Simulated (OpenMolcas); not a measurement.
**Si2H2OF2 (SMILES F[Si]1(F)O[SiH2]1): a chain of runs**

We compute a single-point energy (HF/ANO-RCC-MB), then a single-point energy (CASSCF(2,2)/ANO-RCC-VDZP), then an energy scan (CASPT2(2,2)/ANO-RCC-VDZP), then the energy along one coordinate (SC-NEVPT2(2,2)/ANO-RCC-VDZP), then an energy scan (MC-PDFT[tPBE](2,2)/ANO-RCC-VDZP) of Si2H2OF2. 

The results are computed with OpenMolcas 26.06.

## (1) The structure to begin with

The species is Si2H2OF2 (7 atoms), meant as a singlet with charge 0. SMILES: `F[Si]1(F)O[SiH2]1`. Geometry: relaxed at PBE0-D4/def2-TZVP.

Bond lengths: F1–Si2 1.578 Å, Si2–F3 1.578 Å, Si2–O4 1.648 Å, Si2–Si5 2.174 Å, O4–Si5 1.718 Å, Si5–H6 1.482 Å, Si5–H7 1.482 Å. Some angles: F1–Si2–F3 105.1°, F1–Si2–O4 114.7°, F1–Si2–Si5 127.3°, F3–Si2–O4 114.7°, F3–Si2–Si5 127.3°, O4–Si2–Si5 51.2°, Si2–O4–Si5 80.4°, Si2–Si5–O4 48.4°, Si2–Si5–H6 124.7°, Si2–Si5–H7 124.7°.

## (2) The energy at HF/ANO-RCC-MB (DKH2) (run 1)

Input file mol.xyz:

```xyz
7

F      0.424200    -1.612100     1.693800
Si     0.037900    -1.026000     0.280100
F     -0.194200    -2.288000    -0.639100
O      1.103500     0.077900    -0.322100
Si    -0.304800     1.058600    -0.232800
H     -0.202300     2.188800     0.720000
H     -0.802800     1.532800    -1.545500
```

Input file step1.input:

```
* F2H2OSi2 Hartree-Fock

&GATEWAY
 Coord
 mol.xyz
 Basis
 ANO-RCC-MB
 Group
 NoSym

&SEWARD

&SCF
 PrOrbitals
 0

&LOCALISATION
 Occupied
 Freeze
 Pipek-Mezey

&LOCALISATION
 FileOrb
 $Project.LocOrb
 Virtual
 Pipek-Mezey
```

Launch:

```sh
export MOLCAS_MEM=1860
pymolcas step1.input > step1.log
```

Log (excerpt; [...] marks lines left out):

```text
--- Start Module: gateway ---
[...]
--- Stop Module: gateway /rc=_RC_ALL_IS_WELL_ ---
[...]
      Basis functions           35
[...]
       Convergence after  10 Iterations
[...]
::    Total SCF energy                               -853.9549818693
[...]
      Total spin, S                                     0.0000000000
[...]
      Total electronic charge=   56.000000
      Total            charge=   -0.000000
[...]
      Dipole Moment (debye):
      Origin of the operator (angstrom)=    0.1209   -0.6090    0.1373
                   X= -2.5008E+00               Y=  2.1028E+00               Z=  5.3632E-02           Total=  3.2678E+00
      Quadrupole Moment (debye*angstrom):
[...]
--- Start Module: localisation ---
[...]
--- Stop Module: localisation /rc=_RC_ALL_IS_WELL_ ---
--- Start Module: localisation ---
[...]
--- Stop Module: localisation /rc=_RC_ALL_IS_WELL_ ---
[...]
```

It took 3.9 s on 1 thread of Intel Xeon Platinum 8375C at 2.90GHz (Ice Lake), shared host; peak memory 0.39 GiB.

## (3) The energy at CASSCF(2,2)/ANO-RCC-VDZP (DKH2, RICD fitting) (run 2)

mol.xyz is that of step 2.

Input file step2.inp:

```
* F2H2OSi2 CASSCF
&GATEWAY
Coord=mol.xyz
Basis=ANO-RCC-MB
Group=NoSym
&SEWARD
&RASSCF
FileOrb=$CurrDir/step1.LocOrb
Alter=2
1 18 28
1 29 35
Spin=1
Nactel=2 0 0
Inactive=27
Ras2=2
OrbListing=Nothing
>>> COPY $Project.RunFile RUNFIL1
>>> COPY $Project.RasOrb INPORB
&GATEWAY
Coord=mol.xyz
Basis=ANO-RCC-VDZP
Group=NoSym
RICD
&SEWARD
>>> COPY $Project.RunFile RUNFIL2
&EXPBAS
&RASSCF
FileOrb=$Project.ExpOrb
Spin=1
Nactel=2 0 0
Inactive=27
Ras2=2
OrbListing=Nothing
OrbAppear=Compact
```

Launch:

```sh
export MOLCAS_MEM=1860
pymolcas step2.inp > step2.log
```

Log (excerpt; [...] marks lines left out):

```text
--- Start Module: gateway ---
[...]
      Basis functions           35
[...]
      Number of active orbitals                  2
[...]
      Spin quantum number                      0.0
[...]
      Active orbitals                            2
[...]
      Number of CSFs                             3
[...]
      Number of root(s) required                 1
[...]
      Convergence after  9 iterations
[...]
      printout of CI-coefficients larger than  0.05 for root  1
      energy=    -853.968960
      conf/sym  11     Coeff  Weight
             1  20   0.99373 0.98751
             3  02  -0.11176 0.01249
      Natural orbitals and occupation numbers for root  1
      sym 1:   1.975017   0.024983
      ************************************************************************************************************************
      *                                                    Final results                                                     *
[...]
::    RASSCF root number  1 Total energy:   -853.96895962
[...]
      Basis functions           88
[...]
      Convergence after 13 iterations
[...]
::    RASSCF root number  1 Total energy:   -854.48023423
[...]
      Total electronic charge=   56.000000
      Total            charge=   -0.000000
[...]
```

Wall time 11 s (1 thread of Intel Xeon Platinum 8375C at 2.90GHz (Ice Lake), shared host); peak memory 0.39 GiB.

## (4) The energy along one coordinate at CASPT2(2,2)/ANO-RCC-VDZP (DKH2, RICD fitting, ipea shift 0.25 Eh, pt2 variant SS) (run 3)

Input file step3.inp:

```
* F2H2OSi2 CASPT2
>>> COPY $CurrDir/step2.RasOrb $Project.RasOrb
>>> ForEach K in (1, 2, 3, 4, 5, 6, 7, 8, 9)
&GATEWAY
Coord = $CurrDir/point$K.xyz
Basis = ANO-RCC-VDZP
Group = NoSym
RICD
&SEWARD
&RASSCF
FileOrb = $Project.RasOrb
Spin = 1
Nactel = 2 0 0
Inactive = 27
Ras2 = 2
OrbListing = Nothing
OrbAppear = Compact
&CASPT2
Imaginary = 0.2
Frozen = 13
>>> EndDo
```

Launch:

```sh
export MOLCAS_MEM=1860
pymolcas step3.inp > step3.log
```

Log:

```text
--- Start Module: gateway ---

                                              &GATEWAY

                       available to each process: 1.9 GB of memory, 1 thread

++    Symmetry information:
      ---------------------

                    Character Table for C1

                             E
                    a        1  x, y, xy, Rz, z, xz, Ry, yz, Rx, I
--

++    Basis set information:
      ----------------------

      Basis set label: F.ANO-RCC...3S2P1D.

      Electronic valence basis set:
      ------------------
      Associated Effective Charge   9.000000 au
      Associated Actual Charge      9.000000 au
      Nuclear Model: Point charge

      Shell  nPrim  nBasis  Cartesian Spherical Contaminant
         s      14       3        X
         p       9       2        X
         d       4       1                 X

      Basis set label: SI.ANO-RCC...4S3P1D.

      Electronic valence basis set:
      ------------------
      Associated Effective Charge  14.000000 au
      Associated Actual Charge     14.000000 au
      Nuclear Model: Point charge

      Shell  nPrim  nBasis  Cartesian Spherical Contaminant
         s      17       4        X
         p      12       3        X
         d       5       1                 X

      Basis set label: F.ANO-RCC...3S2P1D.

      Electronic valence basis set:
      ------------------
      Associated Effective Charge   9.000000 au
      Associated Actual Charge      9.000000 au
      Nuclear Model: Point charge

      Shell  nPrim  nBasis  Cartesian Spherical Contaminant
         s      14       3        X
         p       9       2        X
         d       4       1                 X

      Basis set label: O.ANO-RCC...3S2P1D.

      Electronic valence basis set:
      ------------------
      Associated Effective Charge   8.000000 au
      Associated Actual Charge      8.000000 au
      Nuclear Model: Point charge

      Shell  nPrim  nBasis  Cartesian Spherical Contaminant
         s      14       3        X
         p       9       2        X
         d       4       1                 X

      Basis set label: SI.ANO-RCC...4S3P1D.

      Electronic valence basis set:
      ------------------
      Associated Effective Charge  14.000000 au
      Associated Actual Charge     14.000000 au
      Nuclear Model: Point charge

      Shell  nPrim  nBasis  Cartesian Spherical Contaminant
         s      17       4        X
         p      12       3        X
         d       5       1                 X

      Basis set label: H.ANO-RCC...2S1P.

      Electronic valence basis set:
      ------------------
      Associated Effective Charge   1.000000 au
      Associated Actual Charge      1.000000 au
      Nuclear Model: Point charge

      Shell  nPrim  nBasis  Cartesian Spherical Contaminant
         s       8       2        X
         p       4       1        X
--

++    Molecular structure info:
      -------------------------

                    ************************************************
                    **** Cartesian Coordinates / bohr, angstrom ****
                    ************************************************

     Center  Label                x              y              z                     x              y              z
        1      F1               0.820940      -2.833418       3.380393              0.434423      -1.499380       1.788827
        2      SI2              0.090939      -1.725849       0.708887              0.048123      -0.913280       0.375127
        3      F3              -0.347666      -4.110683      -1.028149             -0.183977      -2.175280      -0.544073
        4      O4               2.104631       0.360220      -0.429106              1.113723       0.190620      -0.227073
        5      SI5             -0.556670       2.213474      -0.260353             -0.294577       1.171320      -0.137773
        6      H6              -0.382292       4.136233       1.360603             -0.202300       2.188800       0.720000
        7      H7              -1.497753       3.109582      -2.740997             -0.792577       1.645520      -1.450473

                    ***************************************
                    *    InterNuclear Distances / bohr    *
                    ***************************************

               1 F1            2 SI2           3 F3            4 O4            5 SI5           6 H6
    1 F1       0.000000
    2 SI2      2.982709        0.000000
    3 F3       4.736274        2.982801        0.000000
    4 O4       5.134147        3.114750        5.134354        0.000000
    5 SI5      6.373693        4.108174        6.374022        3.247392        0.000000
    6 H6       7.355497        5.917151        8.585974        4.862727        2.520894        0.000000
    7 H7       8.841210        6.148743        7.509247        5.087338        2.800400        4.372801

               7 H7
    7 H7       0.000000

                    *******************************************
                    *    InterNuclear Distances / angstrom    *
                    *******************************************

[... 165 lines left out ...]
      Convergence after 11 iterations
[... 12 lines left out ...]
      conf/sym  11     Coeff  Weight
[... 14 lines left out ...]
      RASSCF energy for state  1                   -854.46946867
[... 42 lines left out ...]
      Dipole Moment (debye):
[... 117 lines left out ...]
      Imaginary shift                            0.20
[... 51 lines left out ...]
      Total energy:            -855.2195185022
[... 318 lines left out ...]
                                         RASSCF iterations: Energy and convergence statistics
[... 21 lines left out ...]
      energy=    -854.480236
[... 11 lines left out ...]
++    Final optimization conditions:
[... 17 lines left out ...]
      Von Neumann Entropy (Root   1) =  0.07762
[... 104 lines left out ...]
 ###    WARNING: User changed nr of frozen orbitals.                         ###
[... 88 lines left out ...]
      Reference energy:        -854.4802360562
[... 252 lines left out ...]
      Nuclear repulsion energy =  309.00529325
[... 89 lines left out ...]
      printout of CI-coefficients larger than  0.05 for root  1
[... 9 lines left out ...]
      *                                                    Final results                                                     *
[... 19 lines left out ...]
::    RASSCF root number  1 Total energy:   -854.47531041
[... 93 lines left out ...]
      Spin density orbitals for root   1 are written to the SPDORB.1 file
[... 98 lines left out ...]
  FINAL CASPT2 RESULT:
[... 26 lines left out ...]
::    CASPT2 Root  1     Total energy:   -855.22385318
[... 314 lines left out ...]
      Note: transformation to natural orbitals
[... 8 lines left out ...]
      Natural orbitals and occupation numbers for root  1
[... 20 lines left out ...]
      Final state energy(ies):
[... 95 lines left out ...]
      Natural orbitals for root   1 are written to the RASORB.1 file
[... 72 lines left out ...]
 Compute H0 matrices for state    1
[... 34 lines left out ...]
      Reference weight:           0.81975
[... 325 lines left out ...]
      Convergence after 10 iterations
[... 12 lines left out ...]
      conf/sym  11     Coeff  Weight
[... 14 lines left out ...]
      RASSCF energy for state  1                   -854.42112632
[... 42 lines left out ...]
      Dipole Moment (debye):
[... 117 lines left out ...]
      Imaginary shift                            0.20
[... 49 lines left out ...]
      Total energy:            -855.1680911485
[... 317 lines left out ...]
                                         RASSCF iterations: Energy and convergence statistics
[... 21 lines left out ...]
      energy=    -854.386107
[... 11 lines left out ...]
++    Final optimization conditions:
[... 17 lines left out ...]
      Von Neumann Entropy (Root   1) =  0.48653
[... 104 lines left out ...]
 ###    WARNING: User changed nr of frozen orbitals.                         ###
[... 87 lines left out ...]
      Reference energy:        -854.3861066724
[... 252 lines left out ...]
      Nuclear repulsion energy =  305.46270714
[... 89 lines left out ...]
      printout of CI-coefficients larger than  0.05 for root  1
[... 9 lines left out ...]
      *                                                    Final results                                                     *
[... 19 lines left out ...]
::    RASSCF root number  1 Total energy:   -854.36079673
[... 93 lines left out ...]
      Spin density orbitals for root   1 are written to the SPDORB.1 file
[... 96 lines left out ...]
  FINAL CASPT2 RESULT:
[... 26 lines left out ...]
::    CASPT2 Root  1     Total energy:   -855.10575755
[... 314 lines left out ...]
      Note: transformation to natural orbitals
[... 8 lines left out ...]
      Natural orbitals and occupation numbers for root  1
[... 20 lines left out ...]
      Final state energy(ies):
[... 95 lines left out ...]
      Natural orbitals for root   1 are written to the RASORB.1 file
[... 72 lines left out ...]
 Compute H0 matrices for state    1
[... 32 lines left out ...]
      Reference weight:           0.81914
[... 326 lines left out ...]
      Convergence after  8 iterations
[... 12 lines left out ...]
      conf/sym  11     Coeff  Weight
[... 14 lines left out ...]
      RASSCF energy for state  1                   -854.34467110
[... 42 lines left out ...]
      Dipole Moment (debye):
[... 42 lines left out ...]
      NBO located      0.973 non-bonded electrons on atom SI2
      NBO located      1.000 non-bonded electrons on atom SI2
      NBO located      0.996 non-bonded electrons on atom SI2
      NBO located      0.998 non-bonded electrons on atom SI2
      NBO located      0.997 non-bonded electrons on atom SI2
      NBO located      1.000 non-bonded electrons on atom F3
      NBO located      0.994 non-bonded electrons on atom F3
      NBO located      0.999 non-bonded electrons on atom O4
      NBO located      0.989 non-bonded electrons on atom O4
      NBO located      0.990 non-bonded electrons on atom SI5
      NBO located      1.000 non-bonded electrons on atom SI5
      NBO located      1.000 non-bonded electrons on atom SI5
      NBO located      0.998 non-bonded electrons on atom SI5
      NBO located      0.999 non-bonded electrons on atom SI5
      The remaining   10.972 electrons are to be considered as diffuse
--

--

      Average orbitals are written to the RASORB file
      Natural orbitals for root   1 are written to the RASORB.1 file
      Spin density orbitals for root   1 are written to the SPDORB.1 file

--- Stop Module: rasscf /rc=_RC_ALL_IS_WELL_ ---
--- Module rasscf spent 2 seconds ---

--- Start Module: caspt2 ---

                                              &CASPT2

                       available to each process: 1.9 GB of memory, 1 thread

 ###############################################################################
 ###    WARNING: User changed nr of frozen orbitals.                         ###
 ###############################################################################

++    Wave function specifications:
      -----------------------------

      Number of closed shell electrons          28
      Number of electrons in active shells       2
      Max number of holes in RAS1 space          0
      Max number of electrons in RAS3 space      0
      Number of inactive orbitals               14
      Number of active orbitals                  2
      Number of secondary orbitals              59
      Spin quantum number                      0.0
      State symmetry                             1
      Number of CSFs                             3
      Number of CASSCF root(s) available         1
      CASPT2 state passed to geometry opt.       1
      A file JOBMIX will be created
      This is a CASSCF or RASSCF reference function
--

++    Orbital specifications:
      -----------------------

      Symmetry species                           1
                                                 a
      Frozen orbitals                           13
      Inactive orbitals                         14
      Active orbitals                            2
      Secondary orbitals                        59
      Deleted orbitals                           0
      Number of basis functions                 88
--

++    CASPT2 specifications:
      ----------------------

      Type of calculation                        SS-CASPT2
      Fock operator                              state-specific
      IPEA shift                                 0.25
      Real shift                                 0.00
      Imaginary shift                            0.20
      The input orbitals will be transformed to quasi-canonical
--

--------------------------------------------------------------------------------
 Estimated memory requirements:
  POLY3 :                   250070
  RHS:                      644200
  SIGMA :                   621700
  PRPCTL:                        0
 Available workspace:    232485918

++ CASPT2 computation for group   1

********************************************************************************
 Multi-State initialization phase begins for group   1
--------------------------------------------------------------------------------
********************************************************************************
 Compute H0 matrices for state    1
--------------------------------------------------------------------------------
--------------------------------------------------------------------------------
 H0 matrices have been computed.

********************************************************************************
  CASPT2 EQUATION SOLUTION
--------------------------------------------------------------------------------

  Total nr of CASPT2 parameters:
   Before reduction:      476766
   After  reduction:      467472

 Variance of |WF0>:       3.1785998130

 The contributions to the second order correlation energy in atomic units.
-----------------------------------------------------------------------------------------------------------------------------
  IT.      VJTU        VJTI        ATVX        AIVX        VJAI        BVAT        BJAT        BJAI        TOTAL       RNORM
-----------------------------------------------------------------------------------------------------------------------------
   1    -0.000000   -0.000013   -0.000000   -0.003127   -0.012365   -0.000057   -0.020956   -0.702997   -0.739516    0.001089
   2    -0.000000   -0.000014   -0.000000   -0.003166   -0.012374   -0.000057   -0.020966   -0.703013   -0.739589    0.000135
   3    -0.000000   -0.000014   -0.000000   -0.003166   -0.012372   -0.000057   -0.020964   -0.703010   -0.739583    0.000013
   4    -0.000000   -0.000014   -0.000000   -0.003166   -0.012372   -0.000057   -0.020964   -0.703009   -0.739582    0.000001
-----------------------------------------------------------------------------------------------------------------------------

  FINAL CASPT2 RESULT:

      Reference energy:        -854.3446711033
      E2 (Non-variational):      -0.7395821485
      Shift correction:          -0.0033961705
      E2 (Variational):          -0.7429783190
      Total energy:            -855.0876494223
      Residual norm:              0.0000001921
      Reference weight:           0.81948

      Contributions to the CASPT2 correlation energy
      Active & Virtual Only:         -0.0000568988
      One Inactive Excited:          -0.0241298364
      Two Inactive Excited:          -0.7153954132

++ Denominators, etc.
--------------------------------------------------------------------------------------------------------------
 Report on small energy denominators, large coefficients, and large energy contributions.
CASE  SYMM ACTIVE-MIX  NON-ACTIVE INDICES          DENOMINATOR     RHS VALUE       COEFFICIENT     CONTRIBUTION
VJTU     1  Mu1.0001  In1.027                       0.29922301      0.00000142     -0.00163768     -0.00000000
BJAIP    1  Se1.030 In1.027 Se1.030 In1.027         0.94701684      0.02689635     -0.02731123     -0.00073457
--

   (Skipping property calculation,
    use PROP keyword to activate)
--

  Total CASPT2 energies:
::    CASPT2 Root  1     Total energy:   -855.08764942

  A NEW JOBIPH FILE NAMED 'JOBMIX' IS PREPARED.
********************************************************************************
--- Stop Module: caspt2 /rc=_RC_ALL_IS_WELL_ ---
--- Module caspt2 spent 1 second ---

>>> END FOREACH

.##################.
.# Happy landing! #.
.##################.

    Timing: Wall=70.43 User=65.30 System=5.03
```

Run time: 71 s. Hardware: 1 thread of Intel Xeon Platinum 8375C at 2.90GHz (Ice Lake), shared host; peak memory 0.086 GiB.

The scan, from its lowest point:

| H6–Si5 (Å) | energy (kJ/mol) |
| --- | --- |
| 1.334 | 26.0 |
| 1.482 | 0.0 |
| 1.630 | 14.7 |
| 1.852 | 70.9 |
| 2.149 | 161.1 |
| 2.519 | 255.3 |
| 2.964 | 324.7 |
| 3.556 | 361.5 |
| 4.445 | 372.3 |

(Continued in part 2 of 3.)
